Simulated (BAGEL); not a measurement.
# CH3NOSi (SMILES O=C=N[SiH3]) at B3LYP/6-31G(d) (density fitting with qzvpp-jkfit, spherical functions)

Aim: the energy change on altering one bond length of CH3NOSi at B3LYP/6-31G* (density fitting with qzvpp-jkfit, spherical functions), from 2 runs. 

Program for the calculation: BAGEL 1.2.2.

5 further runs of the same task are left out: 4 that didn't finish, 1 set aside as unsound or not needed. Runs told in other sessions of the task aren't counted.

## (1) The structure to begin with

CH3NOSi has 7 atoms, charge 0, and is taken as a singlet. As SMILES, `O=C=N[SiH3]`. The coordinates come from a PBE0-D4/def2-TZVP relaxation.

Bond lengths: O1–C2 1.165 Å, C2–N3 1.190 Å, N3–Si4 1.705 Å, Si4–H5 1.482 Å, Si4–H6 1.482 Å, Si4–H7 1.482 Å. Angles: O1–C2–N3 180.0°, C2–N3–Si4 179.9°, N3–Si4–H5 108.9°, N3–Si4–H6 108.9°, N3–Si4–H7 108.9°, H5–Si4–H6 110.0°, H5–Si4–H7 110.0°, H6–Si4–H7 110.0°.

## (2) A single-point energy at B3LYP/6-31G(d) (density fitting with qzvpp-jkfit, spherical functions)

job.json

```json
{ "bagel" : [

{
  "title" : "molecule",
  "basis" : "6-31gs.json",
  "df_basis" : "qzvpp-jkfit",
  "angstrom" : true,
  "geometry" : [
    { "atom" : "O", "xyz" : [       1.158900,      -2.416100,       1.429200 ] },
    { "atom" : "C", "xyz" : [       0.716600,      -1.490800,       0.876400 ] },
    { "atom" : "N", "xyz" : [       0.264700,      -0.545500,       0.311400 ] },
    { "atom" : "Si", "xyz" : [      -0.383100,       0.810100,      -0.495400 ] },
    { "atom" : "H", "xyz" : [       0.728400,       1.598400,      -1.077200 ] },
    { "atom" : "H", "xyz" : [      -1.134700,       1.634700,       0.479400 ] },
    { "atom" : "H", "xyz" : [      -1.289500,       0.341100,      -1.569500 ] }
  ]
},

{ "title" : "ks", "xc_func" : "b3lyp", "charge" : 0 },

{ "title" : "print", "file" : "orbitals.molden", "orbitals" : true }

]}
```

The basis set 6-31G* is read from a file made from the Basis Set Exchange's data (not shown).

Launch:

```sh
BAGEL_NUM_THREADS=1 BAGEL job.json > job.out
```

Standard output:

```text
* using 1 threads per process

  ===============================================================
  ===============================================================

  *** Geometry ***

  { "atom" : "O", "xyz" : [      2.190004,     -4.565767,      2.700797 ] },
  { "atom" : "C", "xyz" : [      1.354178,     -2.817204,      1.656156 ] },
  { "atom" : "N", "xyz" : [      0.500211,     -1.030846,      0.588461 ] },
  { "atom" : "Si", "xyz" : [     -0.723954,      1.530867,     -0.936170 ] },
  { "atom" : "H", "xyz" : [      1.376477,      3.020538,     -2.035613 ] },
  { "atom" : "H", "xyz" : [     -2.144272,      3.089135,      0.905935 ] },
  { "atom" : "H", "xyz" : [     -2.436802,      0.644586,     -2.965925 ] },

  Number of auxiliary basis functions:      411

  Since a DF basis is specified, we compute 2- and 3-index integrals:
    o Being stored without compression. Storage requirement is 0.014 GB

  Number of basis functions:       66
  Number of electrons      :       38

    * METHOD: MOLECULE                             0.12

  *** Kohn-Sham DFT ***

    * Removing 10653 points whose weight is below 1.00e-10
    * Grid points: 93689

  === Nuclear Repulsion ===
   138.6223918367

       - DIIS with orbital gradients will be used.

  === KS iteration (b3lyp / 6-31gs.json) ===
      0       -430.63728111          0.14554616           0.16
      1       -397.50522962          0.10641595           0.16
      2       -297.54847408          0.20883601           0.16
      3       -437.10921096          0.13561170           0.16
      4       -438.81674407          0.13996158           0.16
      5       -438.46229697          0.14050642           0.16
      6       -438.23368101          0.14129336           0.16
      7       -396.96175616          0.13937451           0.16
      8       -443.60125842          0.12127811           0.16
      9       -444.22545359          0.12872802           0.16
     10       -443.05212504          0.13025321           0.16
     11       -444.90225392          0.13337019           0.16
     12       -444.82899893          0.13297249           0.16
     13       -394.79074681          0.13650691           0.16
     14       -442.96464196          0.12339490           0.16
     15       -444.00289551          0.12862015           0.16
     16       -444.01800584          0.12399001           0.16
     17       -443.73540009          0.12612709           0.16
     18       -442.55734752          0.13043232           0.16
     19       -394.08905701          0.13744015           0.16
     20       -443.24686987          0.13575164           0.16
     21       -442.66846011          0.12614100           0.16
     22       -443.28710116          0.13593441           0.16
     23       -444.17611491          0.12564135           0.16
     24       -444.10231046          0.12404691           0.16
     25       -394.24578722          0.13871386           0.16
     26       -444.85649530          0.12388605           0.16
[... 48 lines of this table left out ...]
     75       -459.07010297          0.02878579           0.16
     76       -459.32947611          0.01347492           0.16
     77       -459.34107255          0.01464029           0.16
     78       -459.40305286          0.00195586           0.16
     79       -459.40421403          0.00036707           0.16
     80       -459.40427093          0.00012301           0.16
     81       -459.40427468          0.00002419           0.16
     82       -459.40427484          0.00000382           0.16
     83       -459.40427484          0.00000156           0.16
     84       -459.40427484          0.00000126           0.16
     85       -459.40427484          0.00000021           0.16
     86       -459.40427484          0.00000001           0.16
     87       -459.40427484          0.00000001           0.16
    * SCF iteration converged.

    * Permanent dipole moment:
           (    0.308079,    -0.644504,     0.383862) a.u.

    * METHOD: KS                                  14.23

    * METHOD: PRINT                                0.01

  ===============================================================
```

Run time: 15 s. Hardware: 1 thread of Arm Neoverse V2, shared host; peak memory 0.31 GiB.

## (3) The distorted shape at the same level

job.json

```json
{ "bagel": [

{
  "title": "molecule",
  "basis": "6-31gs.json",
  "df_basis": "qzvpp-jkfit",
  "angstrom": true,
  "geometry": [
    { "atom": "O", "xyz": [       1.689674,      -3.526490,       2.092578 ] },
    { "atom": "C", "xyz": [       0.716600,      -1.490800,       0.876400 ] },
    { "atom": "N", "xyz": [       0.264700,      -0.545500,       0.311400 ] },
    { "atom": "Si", "xyz": [      -0.383100,       0.810100,      -0.495400 ] },
    { "atom": "H", "xyz": [       0.728400,       1.598400,      -1.077200 ] },
    { "atom": "H", "xyz": [      -1.134700,       1.634700,       0.479400 ] },
    { "atom": "H", "xyz": [      -1.289500,       0.341100,      -1.569500 ] }
  ]
},

{ "title": "ks", "xc_func": "b3lyp" },

{ "title": "print", "file": "orbitals.molden", "orbitals": true }

]}
```

The basis set 6-31G* is read from a file made from the Basis Set Exchange's data (not shown).

Launch:

```sh
BAGEL_NUM_THREADS=1 BAGEL job.json > job.out
```

Standard output:

```text
* using 1 threads per process

  ===============================================================
  ===============================================================

  *** Geometry ***

  { "atom" : "O", "xyz" : [      3.193021,     -6.664100,      3.954399 ] },
  { "atom" : "C", "xyz" : [      1.354178,     -2.817204,      1.656156 ] },
  { "atom" : "N", "xyz" : [      0.500211,     -1.030846,      0.588461 ] },
  { "atom" : "Si", "xyz" : [     -0.723954,      1.530867,     -0.936170 ] },
  { "atom" : "H", "xyz" : [      1.376477,      3.020538,     -2.035613 ] },
  { "atom" : "H", "xyz" : [     -2.144272,      3.089135,      0.905935 ] },
  { "atom" : "H", "xyz" : [     -2.436802,      0.644586,     -2.965925 ] },

  Number of auxiliary basis functions:      411

  Since a DF basis is specified, we compute 2- and 3-index integrals:
    o Being stored without compression. Storage requirement is 0.014 GB

  Number of basis functions:       66
  Number of electrons      :       38

    * METHOD: MOLECULE                             0.12

  *** Kohn-Sham DFT ***

    * Removing 9571 points whose weight is below 1.00e-10
    * Grid points: 94771

  === Nuclear Repulsion ===
   117.7150645902

       - DIIS with orbital gradients will be used.

  === KS iteration (b3lyp / 6-31gs.json) ===
      0       -414.44377981          0.17444244           0.16
      1       -276.03091118          0.13054177           0.16
      2       -412.43131374          0.14577262           0.16
      3       -434.67355015          0.10861701           0.17
      4       -435.02169380          0.10795347           0.17
      5       -454.37721709          0.07220850           0.17
      6       -457.97760743          0.04494143           0.17
      7       -455.06742325          0.08385918           0.17
      8       -455.05566233          0.06808354           0.18
      9       -450.38225294          0.07772934           0.17
     10       -457.22121972          0.05095399           0.17
     11       -457.56657692          0.04600867           0.17
     12       -457.68719648          0.04777468           0.17
     13       -458.91224153          0.02339666           0.17
     14       -458.50900519          0.04123618           0.17
     15       -459.07931542          0.00763268           0.17
     16       -459.10086181          0.00329860           0.17
     17       -459.10736306          0.00113565           0.17
     18       -459.10810117          0.00014946           0.17
     19       -459.10811077          0.00002807           0.17
     20       -459.10811107          0.00002393           0.17
     21       -459.10811123          0.00000552           0.17
     22       -459.10811125          0.00000160           0.17
     23       -459.10811127          0.00000131           0.17
     24       -459.10811129          0.00000113           0.17
     25       -459.10811130          0.00000073           0.17
     26       -459.10811131          0.00000017           0.17
     27       -459.10811131          0.00000011           0.17
     28       -459.10811131          0.00000005           0.17
     29       -459.10811131          0.00000001           0.17
     30       -459.10811131          0.00000001           0.17
     31       -459.10811131          0.00000000           0.17
    * SCF iteration converged.

    * Permanent dipole moment:
           (    0.768399,    -1.607529,     0.958904) a.u.

    * METHOD: KS                                   5.64

    * METHOD: PRINT                                0.01

  ===============================================================
```

Run time: 6 s. Hardware: 1 thread of Arm Neoverse V2, shared host; peak memory 0.31 GiB.

## (4) Outcome

Level: B3LYP/6-31G* (density fitting with qzvpp-jkfit, spherical functions).

```
                                                         quantity          value
                                        first shape: total energy  -459.40427 Eh
                                       first shape: dipole moment         2.06 D
                                         first shape: HOMO energy       -8.19 eV
                                         first shape: LUMO energy        0.33 eV
                                       first shape: HOMO–LUMO gap        8.52 eV
                                    distorted shape: total energy  -459.10811 Eh
                                   distorted shape: dipole moment         5.14 D
                                     distorted shape: HOMO energy       -7.42 eV
                                     distorted shape: LUMO energy       -4.95 eV
                                   distorted shape: HOMO–LUMO gap        2.47 eV
energy change with the O1–C2 bond stretched from 1.165 to 2.563 Å       8.059 eV
```

One bond (distorted shape) is far stretched, which a spin-restricted single reference describes badly; a broken-symmetry solution may lie lower. With the O1–C2 bond stretched from 1.165 to 2.563 Å the energy rises by 8.06 eV (186 kcal/mol). The first shape isn't relaxed at this level, so the change isn't measured from a minimum. A restricted reference can't describe the breaking bond well at this length.
